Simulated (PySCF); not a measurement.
**C2H6BPSi: core binding energies at several levels of theory**

Aim: compute the core binding energies of C2H6BPSi (`C#CBP[SiH3]`) at several levels, and see how far they spread and what each costs.

Programs: PySCF 2.14.0, with density-fitted response routines of our own. Each step states its level of theory. These are calculated values for one molecule in the gas phase, unless marked as measured. Atoms are numbered from 0 throughout.

**1. Starting geometry**

11 atoms, charge 0, multiplicity 1; geometry from: PBE0-D3(BJ)/def2-SVP.

Bonds of the start (Å): C0–C1 1.22, C1–B2 1.51, B2–P3 1.87, P3–Si4 2.25, C0–H5 1.08, B2–H6 1.21, P3–H7 1.42, Si4–H8 1.49, Si4–H9 1.49, Si4–H10 1.49.

**2. Core holes by ΔSCF: SCAN, X2C**

Job settings and geometry (Å):

```
{"job": {"kind": "xps"}, "charge": 0, "multiplicity": 1}
C      3.307774    -0.397064    -0.006626
C      2.186710    -0.011116    -0.295850
B      0.782628     0.432671    -0.631755
P     -0.432527     0.965037     0.692641
Si    -2.309538    -0.115225     0.087074
H      4.298164    -0.735873     0.238318
H      0.436959     0.557671    -1.783274
H     -0.015281     0.246774     1.846611
H     -2.137721    -1.591531    -0.063110
H     -3.356264     0.145765     1.118838
H     -2.722359     0.477075    -1.218579
```

Level: delta-SCF UKS SCAN, pcX-2 on the ionised atom, pcseg-1 elsewhere, spin-free X2C.

Run with:

```
OMP_NUM_THREADS=1 python probes_run.py task.json out
```

One launch serves the whole session: the jobs run in the order shown.

The program printed:

```text
ground state, core basis on atom 0 (C), 139 functions
  cycle   1  E = -736.65614321  |g| = 3.98e-01
  cycle   2  E = -736.59917375  |g| = 5.74e-01
  cycle   3  E = -736.68575906  |g| = 2.54e-01
  cycle   4  E = -736.70309556  |g| = 4.26e-02
  cycle   5  E = -736.70358785  |g| = 1.73e-02
  cycle   6  E = -736.70370005  |g| = 4.84e-03
  cycle   7  E = -736.70370972  |g| = 1.87e-03
  cycle   8  E = -736.70370994  |g| = 4.52e-04
  E(ground) = -736.76062779 Eh
hole in C 1s of atom 0
  cycle   1  E = -725.43950319  |g| = 1.50e+00
  cycle   2  E = -722.35114065  |g| = 2.47e+00
  cycle   3  E = -725.64086853  |g| = 7.04e-01
  cycle   4  E = -725.64939819  |g| = 7.23e-01
  cycle   5  E = -725.98848215  |g| = 2.42e-01
  cycle   6  E = -726.02761625  |g| = 8.75e-02
  cycle   7  E = -726.03341631  |g| = 4.08e-02
  cycle   8  E = -726.03437442  |g| = 1.70e-02
  cycle   9  E = -726.03469345  |g| = 8.02e-03
  cycle  10  E = -726.03486985  |g| = 4.81e-03
  cycle  11  E = -726.03493585  |g| = 2.71e-03
  cycle  12  E = -726.03495007  |g| = 1.07e-03
  cycle  13  E = -726.03495237  |g| = 6.17e-04
  cycle  14  E = -726.03495277  |g| = 2.93e-04
  E(ion) = -726.09132632 Eh   <S^2> = 0.8730   hole on atom = 1.000   binding energy = 290.326 eV
ground state, core basis on atom 1 (C), 139 functions
  cycle   1  E = -736.70357561  |g| = 6.47e-02
  cycle   2  E = -736.70151420  |g| = 9.30e-02
  cycle   3  E = -736.70311690  |g| = 5.13e-02
  cycle   4  E = -736.70382930  |g| = 9.84e-03
  cycle   5  E = -736.70386389  |g| = 1.10e-03
  cycle   6  E = -736.70386483  |g| = 3.89e-04
  E(ground) = -736.76100426 Eh
hole in C 1s of atom 1
  cycle   1  E = -725.45726453  |g| = 1.51e+00
  cycle   2  E = -720.37388528  |g| = 2.67e+00
  cycle   3  E = -725.20480904  |g| = 9.52e-01
  cycle   4  E = -725.82554404  |g| = 6.39e-01
  cycle   5  E = -725.96597780  |g| = 3.61e-01
  cycle   6  E = -726.02860071  |g| = 8.83e-02
  cycle   7  E = -726.03277956  |g| = 4.18e-02
  cycle   8  E = -726.03431510  |g| = 2.04e-02
  cycle   9  E = -726.03487982  |g| = 8.84e-03
  cycle  10  E = -726.03512302  |g| = 6.68e-03
  cycle  11  E = -726.03529459  |g| = 3.64e-03
  cycle  12  E = -726.03533282  |g| = 2.08e-03
  cycle  13  E = -726.03534335  |g| = 1.15e-03
  cycle  14  E = -726.03534695  |g| = 6.44e-04
  cycle  15  E = -726.03534851  |g| = 2.63e-04
  E(ion) = -726.09137500 Eh   <S^2> = 0.8812   hole on atom = 1.000   binding energy = 290.335 eV
ground state, core basis on atom 2 (B), 139 functions
  cycle   1  E = -736.69140964  |g| = 5.51e-02
  cycle   2  E = -736.68916665  |g| = 9.24e-02
  cycle   3  E = -736.69137897  |g| = 3.77e-02
  cycle   4  E = -736.69171031  |g| = 1.41e-02
  cycle   5  E = -736.69178441  |g| = 1.72e-03
  cycle   6  E = -736.69178609  |g| = 3.61e-04
  E(ground) = -736.75002245 Eh
hole in B 1s of atom 2
  cycle   1  E = -729.05782733  |g| = 1.17e+00
  cycle   2  E = -727.29834951  |g| = 1.98e+00
  cycle   3  E = -729.28132300  |g| = 5.65e-01
  cycle   4  E = -729.36372317  |g| = 4.76e-01
  cycle   5  E = -729.48266928  |g| = 1.54e-01
  cycle   6  E = -729.49183765  |g| = 9.47e-02
  cycle   7  E = -729.49786858  |g| = 5.12e-02
  cycle   8  E = -729.50036985  |g| = 1.58e-02
  cycle   9  E = -729.50069960  |g| = 1.01e-02
  cycle  10  E = -729.50092462  |g| = 7.23e-03
  cycle  11  E = -729.50104053  |g| = 5.80e-03
  cycle  12  E = -729.50112631  |g| = 3.57e-03
  cycle  13  E = -729.50116278  |g| = 1.82e-03
  cycle  14  E = -729.50118184  |g| = 1.05e-03
  cycle  15  E = -729.50118548  |g| = 4.94e-04
  E(ion) = -729.56066763 Eh   <S^2> = 0.9828   hole on atom = 1.000   binding energy = 195.632 eV
ground state, core basis on atom 3 (P), 150 functions
  cycle   1  E = -736.81239660  |g| = 3.39e-01
  cycle   2  E = -736.81195086  |g| = 4.65e-02
  cycle   3  E = -736.80933792  |g| = 1.02e-01
  cycle   4  E = -736.81256992  |g| = 2.43e-02
  cycle   5  E = -736.81273925  |g| = 4.53e-03
  cycle   6  E = -736.81274141  |g| = 1.75e-03
  cycle   7  E = -736.81274528  |g| = 1.67e-04
  E(ground) = -736.83947270 Eh
hole in P 1s of atom 3
  cycle   1  E = -656.65564472  |g| = 4.72e+00
  cycle   2  E = -654.73333661  |g| = 2.68e+00
  cycle   3  E = -643.12428442  |g| = 3.28e+00
  cycle   4  E = -657.70804568  |g| = 4.16e-01
  cycle   5  E = -657.51576750  |g| = 7.26e-01
  cycle   6  E = -657.80382661  |g| = 1.89e-01
  cycle   7  E = -657.82134660  |g| = 5.70e-02
  cycle   8  E = -657.82334078  |g| = 9.03e-03
  cycle   9  E = -657.82336922  |g| = 5.73e-03
  cycle  10  E = -657.82338861  |g| = 1.35e-03
  cycle  11  E = -657.82339050  |g| = 4.46e-04
  E(ion) = -657.85054288 Eh   <S^2> = 0.7520   hole on atom = 1.000   binding energy = 2149.398 eV
hole in P 2p of atom 3
  cycle   1  E = -731.39083258  |g| = 1.39e+00
  cycle   2  E = -730.79769417  |g| = 1.48e+00
  cycle   3  E = -731.53324763  |g| = 6.32e-01
  cycle   4  E = -731.70667818  |g| = 3.98e-01
  cycle   5  E = -731.78073273  |g| = 1.70e-01
  cycle   6  E = -731.79739051  |g| = 2.54e-02
  cycle   7  E = -731.79771678  |g| = 1.14e-02
  cycle   8  E = -731.79780216  |g| = 3.18e-03
  cycle   9  E = -731.79780779  |g| = 1.44e-03
  cycle  10  E = -731.79781045  |g| = 5.70e-04
  cycle  11  E = -731.79781110  |g| = 3.43e-04
  E(ion) = -731.83543166 Eh   <S^2> = 0.7544   hole on atom = 1.002   binding energy = 136.167 eV
  2p3/2 = 135.918 eV   2p1/2 = 136.807 eV
ground state, core basis on atom 4 (Si), 150 functions
  cycle   1  E = -736.79185023  |g| = 2.89e-01
  cycle   2  E = -736.79076708  |g| = 7.13e-02
  cycle   3  E = -736.78858113  |g| = 9.82e-02
  cycle   4  E = -736.79250469  |g| = 1.33e-02
  cycle   5  E = -736.79252344  |g| = 1.01e-02
  cycle   6  E = -736.79255314  |g| = 1.30e-03
  cycle   7  E = -736.79255195  |g| = 2.60e-04
  E(ground) = -736.80708005 Eh
hole in Si 1s of atom 4
  cycle   1  E = -667.84942519  |g| = 4.35e+00
  cycle   2  E = -664.54922903  |g| = 2.91e+00
  cycle   3  E = -648.37671221  |g| = 3.78e+00
  cycle   4  E = -668.72348270  |g| = 5.12e-01
  cycle   5  E = -668.81173229  |g| = 3.73e-01
  cycle   6  E = -668.89822308  |g| = 1.76e-01
  cycle   7  E = -668.91160893  |g| = 1.15e-01
  cycle   8  E = -668.91846875  |g| = 4.01e-02
  cycle   9  E = -668.91950700  |g| = 7.76e-03
  cycle  10  E = -668.91954383  |g| = 1.91e-03
  cycle  11  E = -668.91954595  |g| = 5.56e-04
  cycle  12  E = -668.91954710  |g| = 2.06e-04
  E(ion) = -668.94231254 Eh   <S^2> = 0.7526   hole on atom = 1.000   binding energy = 1846.694 eV
hole in Si 2p of atom 4
  cycle   1  E = -732.50795288  |g| = 1.23e+00
  cycle   2  E = -730.84459069  |g| = 1.77e+00
  cycle   3  E = -732.41827317  |g| = 7.17e-01
  cycle   4  E = -732.79346484  |g| = 2.73e-01
  cycle   5  E = -732.77386758  |g| = 3.35e-01
  cycle   6  E = -732.83760715  |g| = 9.08e-02
  cycle   7  E = -732.84276110  |g| = 1.76e-02
  cycle   8  E = -732.84300071  |g| = 3.85e-03
  cycle   9  E = -732.84301118  |g| = 9.49e-04
  cycle  10  E = -732.84301102  |g| = 4.83e-04
  E(ion) = -732.86934253 Eh   <S^2> = 0.7534   hole on atom = 1.002   binding energy = 107.151 eV
  2p3/2 = 106.925 eV   2p1/2 = 107.548 eV
```

It took 44 s on 1 thread of Intel Xeon Platinum 8259CL at 2.50GHz, shared host; peak memory 0.54 GiB.

Binding energies by hole, beside the orbital energy of the ground state; the difference holds orbital relaxation and, for a density functional, its self-interaction error:

```tsv
hole	stands for	environment	ΔSCF (eV; 2p as the shell's mean)	−ε (eV)	⟨S²⟩
C1s on C0	C0	terminal alkyne carbon	290.33 (doubtful)	274.1	0.873
C1s on C1	C1	alkyne carbon	290.34 (doubtful)	273.7	0.881
B1s on B2	B2	boron bonded to C, P, H	195.63 (doubtful)	180.8	0.983
P1s on P3	P3	phosphorus bonded to B, Si, H	2149.40	2092.7	0.752
P2p on P3	P3	phosphorus bonded to B, Si, H	136.21	125.7	0.754
Si1s on Si4	Si4	silicon bonded to P, 3 H	1846.69	1793.8	0.753
Si2p on Si4	Si4	silicon bonded to P, 3 H	107.13	96.6	0.753
```

Doubtful: the ion did not converge, its hole moved, or its ⟨S²⟩ is well above 0.75.

With the spin-orbit splitting: P3 2p3/2 135.92, 2p1/2 136.81 eV; Si4 2p3/2 106.92, 2p1/2 107.55 eV. The table gives each 2p level as the mean over the whole 2p shell (two parts 2p3/2, one part 2p1/2), which differs a little from the single hole in the log.

**3. Core holes by ΔSCF: B3LYP, X2C**

The job, as its differences from that of step 2:

```diff
@@ -1,2 +1,2 @@
-{"job": {"kind": "xps"}, "charge": 0, "multiplicity": 1}
+{"job": {"kind": "xps", "xc": "B3LYP"}, "charge": 0, "multiplicity": 1}
 C      3.307774    -0.397064    -0.006626
```

Method: delta-SCF UKS B3LYP, pcX-2 on the ionised atom, pcseg-1 elsewhere, spin-free X2C.

The program printed:

```text
ground state, core basis on atom 0 (C), 139 functions
  cycle   1  E = -736.77292486  |g| = 3.33e-01
  cycle   2  E = -736.75589046  |g| = 4.04e-01
  cycle   3  E = -736.80036908  |g| = 1.48e-01
  cycle   4  E = -736.80567422  |g| = 3.83e-02
  cycle   5  E = -736.80606873  |g| = 9.48e-03
  cycle   6  E = -736.80610207  |g| = 2.12e-03
  cycle   7  E = -736.80610294  |g| = 5.33e-04
  cycle   8  E = -736.80610318  |g| = 1.26e-04
  E(ground) = -736.80598386 Eh
hole in C 1s of atom 0
  cycle   1  E = -725.54524373  |g| = 1.51e+00
  cycle   2  E = -723.27409694  |g| = 2.32e+00
  cycle   3  E = -725.88034235  |g| = 5.56e-01
  cycle   4  E = -725.87580016  |g| = 5.67e-01
  cycle   5  E = -726.10694696  |g| = 1.82e-01
  cycle   6  E = -726.12776287  |g| = 4.69e-02
  cycle   7  E = -726.12939301  |g| = 9.26e-03
  cycle   8  E = -726.12948295  |g| = 4.89e-03
  cycle   9  E = -726.12951519  |g| = 2.91e-03
  cycle  10  E = -726.12954440  |g| = 1.71e-03
  cycle  11  E = -726.12955199  |g| = 7.71e-04
  cycle  12  E = -726.12955338  |g| = 3.52e-04
  E(ion) = -726.12942794 Eh   <S^2> = 0.7942   hole on atom = 1.000   binding energy = 290.524 eV
ground state, core basis on atom 1 (C), 139 functions
  cycle   1  E = -736.80607253  |g| = 4.48e-02
  cycle   2  E = -736.80565805  |g| = 4.44e-02
  cycle   3  E = -736.80585058  |g| = 3.47e-02
  cycle   4  E = -736.80616602  |g| = 4.31e-03
  cycle   5  E = -736.80617190  |g| = 2.67e-04
  E(ground) = -736.80604975 Eh
hole in C 1s of atom 1
  cycle   1  E = -725.56354497  |g| = 1.51e+00
  cycle   2  E = -723.86831219  |g| = 2.17e+00
  cycle   3  E = -725.97218917  |g| = 4.30e-01
  cycle   4  E = -725.81564028  |g| = 6.19e-01
  cycle   5  E = -726.12102632  |g| = 1.22e-01
  cycle   6  E = -726.12610659  |g| = 8.76e-02
  cycle   7  E = -726.13019355  |g| = 1.73e-02
  cycle   8  E = -726.13047340  |g| = 5.56e-03
  cycle   9  E = -726.13053995  |g| = 3.20e-03
  cycle  10  E = -726.13059256  |g| = 1.34e-03
  cycle  11  E = -726.13060364  |g| = 5.03e-04
  cycle  12  E = -726.13060579  |g| = 2.24e-04
  E(ion) = -726.13047001 Eh   <S^2> = 0.7885   hole on atom = 1.000   binding energy = 290.497 eV
ground state, core basis on atom 2 (B), 139 functions
  cycle   1  E = -736.79598869  |g| = 3.34e-02
  cycle   2  E = -736.79596627  |g| = 1.52e-02
  cycle   3  E = -736.79599335  |g| = 1.24e-02
  cycle   4  E = -736.79603699  |g| = 3.84e-03
  cycle   5  E = -736.79603938  |g| = 4.98e-04
  E(ground) = -736.79599849 Eh
hole in B 1s of atom 2
  cycle   1  E = -729.14755893  |g| = 1.17e+00
  cycle   2  E = -727.75582699  |g| = 1.85e+00
  cycle   3  E = -729.42668037  |g| = 5.04e-01
  cycle   4  E = -729.52599954  |g| = 3.46e-01
  cycle   5  E = -729.58582869  |g| = 1.18e-01
  cycle   6  E = -729.59262920  |g| = 4.44e-02
  cycle   7  E = -729.59399358  |g| = 1.90e-02
  cycle   8  E = -729.59434649  |g| = 5.79e-03
  cycle   9  E = -729.59444470  |g| = 3.56e-03
  cycle  10  E = -729.59454942  |g| = 2.54e-03
  cycle  11  E = -729.59461452  |g| = 1.86e-03
  cycle  12  E = -729.59462362  |g| = 7.30e-04
  cycle  13  E = -729.59462438  |g| = 3.28e-04
  E(ion) = -729.59458431 Eh   <S^2> = 0.8397   hole on atom = 1.000   binding energy = 195.960 eV
ground state, core basis on atom 3 (P), 150 functions
  cycle   1  E = -736.89610626  |g| = 1.91e-01
  cycle   2  E = -736.89618600  |g| = 3.11e-02
  cycle   3  E = -736.89615289  |g| = 2.27e-02
  cycle   4  E = -736.89620075  |g| = 1.53e-02
  cycle   5  E = -736.89626430  |g| = 2.13e-03
  cycle   6  E = -736.89626560  |g| = 3.38e-04
  E(ground) = -736.89638342 Eh
hole in P 1s of atom 3
  cycle   1  E = -656.81278288  |g| = 4.76e+00
  cycle   2  E = -656.95701052  |g| = 2.18e+00
  cycle   3  E = -657.32099724  |g| = 1.03e+00
  cycle   4  E = -657.80177009  |g| = 5.13e-01
  cycle   5  E = -657.90618164  |g| = 3.50e-01
  cycle   6  E = -657.97245441  |g| = 3.89e-02
  cycle   7  E = -657.97327223  |g| = 1.72e-02
  cycle   8  E = -657.97343759  |g| = 2.99e-03
  cycle   9  E = -657.97344332  |g| = 9.33e-04
  cycle  10  E = -657.97344358  |g| = 1.80e-04
  E(ion) = -657.97352110 Eh   <S^2> = 0.7517   hole on atom = 1.000   binding energy = 2147.600 eV
hole in P 2p of atom 3
  cycle   1  E = -731.50204811  |g| = 1.38e+00
  cycle   2  E = -731.33694518  |g| = 1.22e+00
  cycle   3  E = -731.80886074  |g| = 3.84e-01
  cycle   4  E = -731.86208857  |g| = 2.61e-01
  cycle   5  E = -731.89723947  |g| = 7.54e-02
  cycle   6  E = -731.90035456  |g| = 1.37e-02
  cycle   7  E = -731.90046477  |g| = 1.98e-03
  cycle   8  E = -731.90046660  |g| = 1.03e-03
  cycle   9  E = -731.90046763  |g| = 1.56e-04
  E(ion) = -731.90061283 Eh   <S^2> = 0.7526   hole on atom = 1.002   binding energy = 135.942 eV
  2p3/2 = 135.692 eV   2p1/2 = 136.575 eV
ground state, core basis on atom 4 (Si), 150 functions
  cycle   1  E = -736.86734469  |g| = 1.64e-01
  cycle   2  E = -736.86741444  |g| = 3.40e-02
  cycle   3  E = -736.86744285  |g| = 2.08e-02
  cycle   4  E = -736.86752733  |g| = 6.29e-03
  cycle   5  E = -736.86754113  |g| = 2.12e-03
  cycle   6  E = -736.86754232  |g| = 3.21e-04
  E(ground) = -736.86744995 Eh
hole in Si 1s of atom 4
  cycle   1  E = -667.96274752  |g| = 4.39e+00
  cycle   2  E = -667.78127401  |g| = 2.22e+00
  cycle   3  E = -668.42823932  |g| = 9.10e-01
  cycle   4  E = -668.95246503  |g| = 3.80e-01
  cycle   5  E = -669.00011377  |g| = 3.09e-01
  cycle   6  E = -669.05146235  |g| = 6.37e-02
  cycle   7  E = -669.05350984  |g| = 1.99e-02
  cycle   8  E = -669.05375200  |g| = 4.89e-03
  cycle   9  E = -669.05376884  |g| = 6.37e-04
  cycle  10  E = -669.05376949  |g| = 2.99e-04
  E(ion) = -669.05369559 Eh   <S^2> = 0.7520   hole on atom = 1.000   binding energy = 1845.306 eV
hole in Si 2p of atom 4
  cycle   1  E = -732.59102962  |g| = 1.22e+00
  cycle   2  E = -732.39654187  |g| = 1.13e+00
  cycle   3  E = -732.87486106  |g| = 2.73e-01
  cycle   4  E = -732.92097882  |g| = 1.36e-01
  cycle   5  E = -732.92444197  |g| = 1.14e-01
  cycle   6  E = -732.93192828  |g| = 1.05e-02
  cycle   7  E = -732.93198811  |g| = 2.75e-03
  cycle   8  E = -732.93199346  |g| = 1.03e-03
  cycle   9  E = -732.93199444  |g| = 2.15e-04
  E(ion) = -732.93191118 Eh   <S^2> = 0.7532   hole on atom = 1.002   binding energy = 107.091 eV
  2p3/2 = 106.859 eV   2p1/2 = 107.478 eV
```

Wall time 57 s (1 thread of Intel Xeon Platinum 8259CL at 2.50GHz, shared host); peak memory 0.64 GiB.

Binding energies by hole, beside the orbital energy of the ground state; the difference holds orbital relaxation and, for a density functional, its self-interaction error:

```tsv
hole	stands for	environment	ΔSCF (eV; 2p as the shell's mean)	−ε (eV)	⟨S²⟩
C1s on C0	C0	terminal alkyne carbon	290.52	277.5	0.794
C1s on C1	C1	alkyne carbon	290.50	277.0	0.788
B1s on B2	B2	boron bonded to C, P, H	195.96	184.4	0.840
P1s on P3	P3	phosphorus bonded to B, Si, H	2147.60	2102.1	0.752
P2p on P3	P3	phosphorus bonded to B, Si, H	135.99	127.9	0.753
Si1s on Si4	Si4	silicon bonded to P, 3 H	1845.31	1803.4	0.752
Si2p on Si4	Si4	silicon bonded to P, 3 H	107.07	99.2	0.753
```

With the spin-orbit splitting: P3 2p3/2 135.69, 2p1/2 136.57 eV; Si4 2p3/2 106.86, 2p1/2 107.48 eV. The table gives each 2p level as the mean over the whole 2p shell (two parts 2p3/2, one part 2p1/2), which differs a little from the single hole in the log.

(Continued in part 2 of 4.)
